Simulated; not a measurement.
# Cu17Au5: the cost of one run

Program: an electronic-structure code. Level of theory: DFT PBE, scalar-relativistic, plane waves, PAW. These are calculated values, not measurements.

**1. Starting point**

The structure is tetragonal, space group P4/mmm (No. 123). Conventional cell: a = 3.748 Å, b = 3.748 Å, c = 33.740 Å, α = 90.00°, β = 90.00°, γ = 90.00°. Cu (site symmetry 2mm) is surrounded by 2 Au at 2.65 Å and 6 Cu at 2.65 Å. Au (site symmetry 4mm) has 12 Cu at 2.65 Å as nearest neighbours. Around Cu (site symmetry 4mm) lie 8 Cu at 2.65 Å and 4 Au at 2.65 Å. Around Cu (site symmetry 2mm) lie 4 Au at 2.65 Å and 8 Cu at 2.65 Å. Au (site symmetry 4/mmm) has 12 Cu at 2.65 Å as nearest neighbours. Only part of the 9 independent sites is listed.

Structure file:

```
Cu Au
1.0
     3.74800    0.00000    0.00000
     0.00000    3.74800    0.00000
     0.00000    0.00000   33.74000
Cu Au
17 5
Direct
  0.50000 0.00000 0.22229
  0.00000 0.50000 0.22229
  0.50000 0.50000 0.27783
  0.50000 0.00000 0.33337
  0.00000 0.50000 0.33337
  0.50000 0.50000 0.38892
  0.50000 0.00000 0.44446
  0.00000 0.50000 0.44446
  0.50000 0.50000 0.50000
  0.50000 0.00000 0.55554
  0.00000 0.50000 0.55554
  0.50000 0.50000 0.61108
  0.50000 0.00000 0.66663
  0.00000 0.50000 0.66663
  0.50000 0.50000 0.72217
  0.50000 0.00000 0.77771
  0.00000 0.50000 0.77771
  0.00000 0.00000 0.27783
  0.00000 0.00000 0.38892
  0.00000 0.00000 0.50000
  0.00000 0.00000 0.61108
  0.00000 0.00000 0.72217
```

**2. Relaxing the atoms: Cu17Au5 slab, no spin**

input.yaml

```yaml
crystal:
  lattice:
    - [3.748, 0.0, 0.0]
    - [0.0, 3.748, 0.0]
    - [0.0, 0.0, 33.74]
  atoms:
    - { symbol: Cu, position: [0.5, 0.0, 0.2222880854] }
    - { symbol: Cu, position: [0.0, 0.5, 0.2222880854] }
    - { symbol: Au, position: [0.0, 0.0, 0.2778304683] }
    - { symbol: Cu, position: [0.5, 0.5, 0.2778304683] }
    - { symbol: Cu, position: [0.5, 0.0, 0.3333728512] }
    - { symbol: Cu, position: [0.0, 0.5, 0.3333728512] }
    - { symbol: Au, position: [0.0, 0.0, 0.3889152341] }
    - { symbol: Cu, position: [0.5, 0.5, 0.3889152341] }
    - { symbol: Cu, position: [0.5, 0.0, 0.4444576171] }
    - { symbol: Cu, position: [0.0, 0.5, 0.4444576171] }
    - { symbol: Au, position: [0.0, 0.0, 0.5] }
    - { symbol: Cu, position: [0.5, 0.5, 0.5] }
    - { symbol: Cu, position: [0.5, 0.0, 0.5555423829] }
    - { symbol: Cu, position: [0.0, 0.5, 0.5555423829] }
    - { symbol: Au, position: [0.0, 0.0, 0.6110847659] }
    - { symbol: Cu, position: [0.5, 0.5, 0.6110847659] }
    - { symbol: Cu, position: [0.5, 0.0, 0.6666271488] }
    - { symbol: Cu, position: [0.0, 0.5, 0.6666271488] }
    - { symbol: Au, position: [0.0, 0.0, 0.7221695317] }
    - { symbol: Cu, position: [0.5, 0.5, 0.7221695317] }
    - { symbol: Cu, position: [0.5, 0.0, 0.7777119146] }
    - { symbol: Cu, position: [0.0, 0.5, 0.7777119146] }
scf:
  occupations: { method: gaussian, width: 0.1 }
output:
  forces: true
  stress: false
  efg: {}
  write_density: true
  write_potential: true
  elf: true
  volumetric_format: npy
hamiltonian:
  xc: pbe
efield:
  axis: 3
  dipole_correction: true
kpoints:
  mp_grid: { grid: [12, 12, 1] }
relax:
  f_tol: 0.01
```

Command:

```sh
> dft run input.yaml --threads 8 --pin off --max-ram 20480MiB --backend cpu --events-out ev --progress --plain --runs-dir out
```

**Question.** How long does this run take on 8 threads of Arm Neoverse V2, shared host, and how much memory does it need?

About 5.1 min, with a peak of 6.8 GiB.
